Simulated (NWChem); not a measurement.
|  | SMILES | formula | geometry optimised at |
|---|---|---|---|
| A | c1[nH]ccn1 | C3H4N2 | PBE0/def2-SVP |
| B | [SiH3]F | SiH3F | PBE0/def2-SVP |
| C | c1cn[nH]c1 | C3H4N2 | PBE0/def2-SVP |
| D | [SiH3][SiH] | Si2H4, singlet | PBE0/def2-SVP |

Question: Rank by dipole moment, lowest first, as NWChem gives it at PBE/def2-TZVP.

Answer: D (0.20 D), B (1.26 D), C (2.24 D), A (3.69 D)
